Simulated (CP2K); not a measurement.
# SnNH3F2 (SMILES [NH2][SnH]([F])[F]): a chain of runs, part 3 of 4

CP2K 2026.2. The steps go on from the part before.

## (5) A geometry optimisation at GFN2-xTB (held atoms (5, 1), held value 1.0616 angstrom, restraint k 0.5 a.u.) (run 4)

qs.inp reads:

```
&FORCE_EVAL
   METHOD QUICKSTEP
   &DFT
      CHARGE 0
      MULTIPLICITY 1
      ! Quickstep
      &QS
         METHOD XTB
         EPS_DEFAULT 1.0E-10
         &XTB
            GFN_TYPE TBLITE
            &TBLITE
               METHOD GFN2
            &END TBLITE
            CHECK_ATOMIC_CHARGES F
         &END XTB
      &END QS
      &POISSON
         PERIODIC NONE
         POISSON_SOLVER ANALYTIC
      &END POISSON
      &SCF
         SCF_GUESS ATOMIC
         EPS_SCF 1.0E-07
         MAX_SCF 150
         ADDED_MOS 8
         &DIAGONALIZATION
            ALGORITHM STANDARD
         &END DIAGONALIZATION
         &MIXING
            METHOD DIRECT_P_MIXING
            ALPHA 0.4
         &END MIXING
         &SMEAR ON
            METHOD FERMI_DIRAC
            ELECTRONIC_TEMPERATURE [K] 300
         &END SMEAR
      &END SCF
      &PRINT
         &MOMENTS
            PERIODIC F
            REFERENCE COM
            MAX_MOMENT 1
         &END MOMENTS
         &MULLIKEN OFF
         &END MULLIKEN
         &HIRSHFELD OFF
         &END HIRSHFELD
      &END PRINT
   &END DFT
   &SUBSYS
      ! vacuum box
      &CELL
         ABC [angstrom] 13.3 13.9 12.7
         PERIODIC NONE
      &END CELL
      &COORD
         UNIT bohr
         N     -1.6690968     1.6930737     0.0374695
         Sn     0.8606795    -1.0831230    -0.0781817
         F      1.6220502    -1.7231732     3.3845524
         F     -1.0086375    -3.9194129    -1.2789137
         H     -1.0282000     3.3903576     0.8936515
         H     -2.4943402     2.1020104    -1.6364499
         H      3.6506712    -1.0731074    -1.6530795
      &END COORD
      &TOPOLOGY
         &CENTER_COORDINATES
         &END CENTER_COORDINATES
      &END TOPOLOGY
      &COLVAR
         &DISTANCE
            ATOMS 5 1
         &END DISTANCE
      &END COLVAR
   &END SUBSYS
&END FORCE_EVAL

&MOTION
   &GEO_OPT
      OPTIMIZER BFGS
      MAX_ITER 100
      MAX_FORCE 0.001
      RMS_FORCE 6.7E-04
   &END GEO_OPT
   &CONSTRAINT
      &COLLECTIVE
         COLVAR 1
         INTERMOLECULAR T
         TARGET [angstrom] 1.0616
         &RESTRAINT
            K 0.5
         &END RESTRAINT
      &END COLLECTIVE
   &END CONSTRAINT
   &PRINT
      &TRAJECTORY
         &EACH
            GEO_OPT 1
         &END EACH
      &END TRAJECTORY
      &FORCES ON
         &EACH
            GEO_OPT 1
         &END EACH
      &END FORCES
      &RESTART OFF
      &END RESTART
      &RESTART_HISTORY OFF
      &END RESTART_HISTORY
   &END PRINT
&END MOTION

&GLOBAL
   PROJECT_NAME qs
   RUN_TYPE GEO_OPT
   PRINT_LEVEL LOW
&END GLOBAL
```

Command:

```
$ OMP_NUM_THREADS=1 cp2k.psmp qs.inp > qs.out
```

Standard output:

```text
CP2K| version string:                                       CP2K version 2026.2
 CP2K| Input file name                                                    qs.inp

 GLOBAL| Basis set file name                                           BASIS_SET
 GLOBAL| Potential file name                                           POTENTIAL
 GLOBAL| Coordinate file name                                      __STD_INPUT__
 GLOBAL| Method name                                                        CP2K
 GLOBAL| Project name                                                         qs
 GLOBAL| Run type                                                        GEO_OPT
 GLOBAL| FFT library                                                       FFTW3
 GLOBAL| Diagonalization library                                       ScaLAPACK
 GLOBAL| Global print level                                                  LOW
 GLOBAL| Total number of message passing processes                             1
 GLOBAL| Number of threads for this process                                    1
 GLOBAL| CPU model name                                                  UNKNOWN

          ----------------------------------------------------------------------
 COLVARS| COLVAR INPUT INDEX:        1
 COLVARS| BOND          >>> ATOMS:                                     5       1
          ----------------------------------------------------------------------
 RESTRAINT| Active restraint on COLLECTIVE section Nr.     1. K [a.u.]= 0.500000

 GENERATE|  Preliminary Number of Bonds generated:                             0
 GENERATE|  Achieved consistency in connectivity generation.

                  #####   #####        #     #   #     #       #
                 #     # #     #      #    ##### #     #   # #####  ####
                 #     # #           #       #   ###   #       #   #    #
                 #     #  #####     #        #   #  #  #   #   #   ######
                 #   # #       #   #         #   #   # #   #   #   #
                 #    #  #     #  #          #   #  #  # # #   #    #   #
                  #### #  #####  #           #   ###   ##  #   #     ###

                                   GFN2-xTB
                                 Version 0.0

 TOTAL NUMBERS AND MAXIMUM NUMBERS

  Total number of            - Atomic kinds:                                   4
                             - Atoms:                                          7
                             - Shell sets:                                    12
                             - Shells:                                        12
                             - Primitive Cartesian functions:                 44
                             - Cartesian basis functions:                     25
                             - Spherical basis functions:                     24

  Maximum angular momentum of the orbital basis functions:                     2

 SCF PARAMETERS         Density guess:                                    ATOMIC
                        --------------------------------------------------------
                        max_scf:                                             150
                        max_scf_history:                                       0
                        max_diis:                                              4
                        --------------------------------------------------------
                        eps_scf:                                        1.00E-07
                        eps_scf_history:                                0.00E+00
                        eps_diis:                                       1.00E-01
                        eps_eigval:                                     1.00E-05
                        --------------------------------------------------------
                        level_shift [a.u.]:                             0.000000
                        added MOs                                        11    0
                        --------------------------------------------------------
                        Mixing method:                           DIRECT_P_MIXING
                        --------------------------------------------------------
                        Smear method:                                FERMI_DIRAC
                        Electronic temperature [K]:                        300.0
                        Electronic temperature [a.u.]:                  9.50E-04
                        Accuracy threshold:                             1.00E-10
                        --------------------------------------------------------
                        No outer SCF

 BFGS| Use rational function optimization for step estimation:                NO
 BFGS| Use model Hessian for initial guess:                                  YES
 BFGS| Restart Hessian:                                                       NO
 BFGS| Trust radius:                                                       0.472

 *******************************************************************************
 ***                     STARTING GEOMETRY OPTIMIZATION                      ***
 ***                                   BFGS                                  ***
 *******************************************************************************

 Extrapolation method: initial_guess

 Number of electrons:                                                         26
 Number of occupied orbitals:                                                 13
 Number of molecular orbitals:                                                24

[... 43 lines left out ...]
  Non-self consistent dispersion energy:                        0.00000168183225
[... 9 lines left out ...]
 TB_DIPOLE| Moment [a.u.]           0.35546588       1.50900739      -0.90546859
[... 47 lines left out ...]
  Repulsive potential energy:                                   0.04605626715185
[... 8 lines left out ...]
  Total energy (extrapolated to T->0):                        -16.03572714885826
[... 22 lines left out ...]
 OPT| Convergence limit for maximum step size                       0.0030000000
[... 12 lines left out ...]
 OPT| RMS gradient is converged                                               NO
[... 39 lines left out ...]
  Non-self consistent dispersion energy:                        0.00000165037607
[... 9 lines left out ...]
 TB_DIPOLE| Moment [a.u.]           0.40795361       1.55412738      -0.95655090
[... 23 lines left out ...]
 OPT| RMS step size is converged                                              NO
[... 42 lines left out ...]
  Core Hamiltonian energy:                                    -16.10761126367395
[... 8 lines left out ...]
  Total energy:                                               -16.03519491206109
[... 13 lines left out ...]
 OPT| Total energy [hartree]                                      -16.0349373419
[... 21 lines left out ...]
 OPT| Convergence limit for RMS gradient                            0.0006700000
[... 38 lines left out ...]
  Self-consistent dispersion energy:                           -0.00303422957767
[... 9 lines left out ...]
 TB_DIPOLE| Ref. Point [Bohr]      12.52667232      12.25446975      11.27254978
[... 23 lines left out ...]
 OPT| Convergence limit for RMS step size                           0.0015000000
[... 41 lines left out ...]
  *** SCF run converged in    11 steps ***
[... 8 lines left out ...]
  Fermi energy:                                                -0.32200596486184
[... 8 lines left out ...]
 TB_DIPOLE| Derivative [a.u.]       0.00000000       0.00000000       0.00000000
[... 25 lines left out ...]
 OPT| Maximum gradient is converged                                          YES
[... 40 lines left out ...]
  Electrostatic energy:                                         0.03292061568002
[... 9 lines left out ...]
 TB_DIPOLE| Dipole type                                             non-periodic
[... 21 lines left out ...]
 OPT| Maximum step size is converged                                          NO
[... 30 lines left out ...]
  Step     Update method      Time    Convergence         Total energy    Change
[... 21 lines left out ...]
  Electronic entropic energy:                                  -0.00000000000000
[... 8 lines left out ...]
 TB_DIPOLE| Moment [Debye]          1.03633366       3.99443537      -2.45604338
[... 25 lines left out ...]
 OPT| Convergence limit for maximum gradient                        0.0010000000
[... 40 lines left out ...]
  Repulsive potential energy:                                   0.04279397718096
[... 8 lines left out ...]
  Total energy (extrapolated to T->0):                        -16.03537581667886
[... 22 lines left out ...]
 OPT| Convergence limit for maximum step size                       0.0030000000
[... 12 lines left out ...]
 OPT| RMS gradient is converged                                              YES
[... 38 lines left out ...]
  Non-self consistent dispersion energy:                        0.00000165045277
[... 9 lines left out ...]
 TB_DIPOLE| Moment [a.u.]           0.40444230       1.56357002      -0.96060774
[... 23 lines left out ...]
 OPT| RMS step size is converged                                              NO
[... 41 lines left out ...]
  Core Hamiltonian energy:                                    -16.10838644070732
[... 8 lines left out ...]
  Total energy:                                               -16.03538537017824
[... 13 lines left out ...]
 OPT| Total energy [hartree]                                      -16.0351086493
[... 21 lines left out ...]
 OPT| Convergence limit for RMS gradient                            0.0006700000
[... 37 lines left out ...]
  Self-consistent dispersion energy:                           -0.00303238069927
[... 9 lines left out ...]
 TB_DIPOLE| Ref. Point [Bohr]      12.54205759      12.27173618      11.25241164
[... 23 lines left out ...]
 OPT| Convergence limit for RMS step size                           0.0015000000
[... 40 lines left out ...]
  *** SCF run converged in    10 steps ***
[... 8 lines left out ...]
  Fermi energy:                                                -0.32093791241200

  Total energy:                                               -16.03538731141041
  Total energy (extrapolated to T->0):                        -16.03538731141041

 TB_DIPOLE| Dipole type                                             non-periodic
 TB_DIPOLE| Ref. Point [Bohr]      12.54213002      12.27160076      11.25266854
 TB_DIPOLE| Moment [a.u.]           0.40819956       1.55761960      -0.95846793
 TB_DIPOLE| Moment [Debye]          1.03753968       3.95907374      -2.43618224
 TB_DIPOLE| Derivative [a.u.]       0.00000000       0.00000000       0.00000000

 ENERGY| Total FORCE_EVAL ( QS ) energy [hartree]            -16.035110893988296

 OPT| **************************************************************************
 OPT| Step number                                                             12
 OPT| Optimization method                                                   BFGS
 OPT| Total energy [hartree]                                      -16.0351108940
 OPT| Effective energy change [hartree]                            -0.0000005718
 OPT| Predicted energy change [hartree]                            -0.0000004302
 OPT| Scaling factor                                                0.0000000000
 OPT| Step size                                                     0.0019697348
 OPT| Trust radius                                                  0.4724315332
 OPT| Decrease in energy                                                     YES
 OPT| Used time [s]                                                        0.019
 OPT|
 OPT| Maximum step size                                             0.0019697348
 OPT| Convergence limit for maximum step size                       0.0030000000
 OPT| Maximum step size is converged                                         YES
 OPT|
 OPT| RMS step size                                                 0.0009426194
 OPT| Convergence limit for RMS step size                           0.0015000000
 OPT| RMS step size is converged                                             YES
 OPT|
 OPT| Maximum gradient                                              0.0001402571
 OPT| Convergence limit for maximum gradient                        0.0010000000
 OPT| Maximum gradient is converged                                          YES
 OPT|
 OPT| RMS gradient                                                  0.0000477347
 OPT| Convergence limit for RMS gradient                            0.0006700000
 OPT| RMS gradient is converged                                              YES
 OPT| **************************************************************************
 OPT| Estimated peak process memory after this step [MiB]                    141

 *******************************************************************************
 ***                    GEOMETRY OPTIMIZATION COMPLETED                      ***
 *******************************************************************************

 write_final_structure: Optimization converged, writing XYZ file gladly:
  qs-FINAL-1_12.xyz

 write_final_structure: Optimization converged, writing CIF file gladly:
  qs-FINAL-1_12.cif

 write_final_structure: Done!

                    Reevaluating energy at the minimum

 Extrapolation method: ASPC

 Number of electrons:                                                         26
 Number of occupied orbitals:                                                 13
 Number of molecular orbitals:                                                24

 Number of orbital functions:                                                 24
 Number of independent orbital functions:                                     24

 SCF WAVEFUNCTION OPTIMIZATION

  Step     Update method      Time    Convergence         Total energy    Change
  ------------------------------------------------------------------------------
     1 TBLite/Diag 0.40E+00    0.0     0.00000007       -16.0353873114 -1.60E+01

  *** SCF run converged in     1 steps ***

  Core Hamiltonian energy:                                    -16.10821700003411
  Repulsive potential energy:                                   0.04279769317705
  Electrostatic energy:                                         0.03306258101232
  Self-consistent dispersion energy:                           -0.00303223774836
  Non-self consistent dispersion energy:                        0.00000165218269
  Correction for halogen bonding:                               0.00000000000000
  Electronic entropic energy:                                  -0.00000000000000
  Fermi energy:                                                -0.32093790821153

  Total energy:                                               -16.03538731141041
  Total energy (extrapolated to T->0):                        -16.03538731141041

 TB_DIPOLE| Dipole type                                             non-periodic
 TB_DIPOLE| Ref. Point [Bohr]      12.54213002      12.27160076      11.25266854
 TB_DIPOLE| Moment [a.u.]           0.40819999       1.55761947      -0.95846812
 TB_DIPOLE| Moment [Debye]          1.03754077       3.95907342      -2.43618273
 TB_DIPOLE| Derivative [a.u.]       0.00000000       0.00000000       0.00000000

 ENERGY| Total FORCE_EVAL ( QS ) energy [hartree]            -16.035110893988300

 MEMORY| Estimated peak process memory [MiB]                                 141

 -------------------------------------------------------------------------------
 -                                                                             -
 -                                T I M I N G                                  -
 -                                                                             -
 -------------------------------------------------------------------------------
 SUBROUTINE                       CALLS  ASD         SELF TIME        TOTAL TIME
                                MAXIMUM       AVERAGE  MAXIMUM  AVERAGE  MAXIMUM
 CP2K                                 1  1.0    0.002    0.002    0.298    0.298
 cp_geo_opt                           1  2.0    0.000    0.000    0.292    0.292
 geoopt_bfgs                          1  3.0    0.002    0.002    0.292    0.292
 cp_eval_at                          14  4.0    0.002    0.002    0.282    0.282
 qs_forces                           13  5.0    0.001    0.001    0.275    0.275
 qs_energies                         14  5.9    0.001    0.001    0.257    0.257
 scf_env_do_scf                      14  6.9    0.000    0.000    0.203    0.203
 scf_env_do_scf_inner_loop          162  8.0    0.022    0.022    0.202    0.202
 qs_scf_new_mos                     162  9.0    0.001    0.001    0.136    0.136
 cp_dbcsr_plus_fm_fm_t              189 10.9    0.001    0.001    0.087    0.087
 calculate_dm_sparse                176 10.0    0.001    0.001    0.081    0.081
 dbcsr_multiply_generic             244 12.0    0.005    0.005    0.077    0.077
 make_m2s                           488 13.0    0.003    0.003    0.038    0.038
 rebuild_ks_matrix                  175  9.8    0.000    0.000    0.033    0.033
 build_tblite_ks_matrix             175 10.8    0.029    0.029    0.033    0.033
 -------------------------------------------------------------------------------

 -------------------------------------------------------------------------------
```

Wall time 0.5 s (1 thread of Arm Neoverse V2, shared host).

Step by step:

```
step  energy from the first frame kept (eV)
   1                                 0.0000
   2                                -0.0255
   3                                -0.0270
   4                                -0.0289
   5                                -0.0300
   6                                -0.0308
   7                                -0.0312
   8                                -0.0314
   9                                -0.0316
  10                                -0.0317
  11                                -0.0317
  12                                -0.0317
  13                                -0.0317
```

After the run. Bond lengths: N1–Sn2 1.996 Å, Sn2–F3 1.919 Å, Sn2–F4 1.920 Å, N1–H5 1.049 Å, N1–H6 1.014 Å, Sn2–H7 1.683 Å. Angles: N1–Sn2–F3 101.9°, N1–Sn2–F4 101.8°, F3–Sn2–F4 106.5°, N1–Sn2–H7 135.0°, F3–Sn2–H7 104.6°, F4–Sn2–H7 104.6°, Sn2–N1–H5 113.1°, Sn2–N1–H6 113.7°, H5–N1–H6 107.7°.

[end of part 3 of 4]
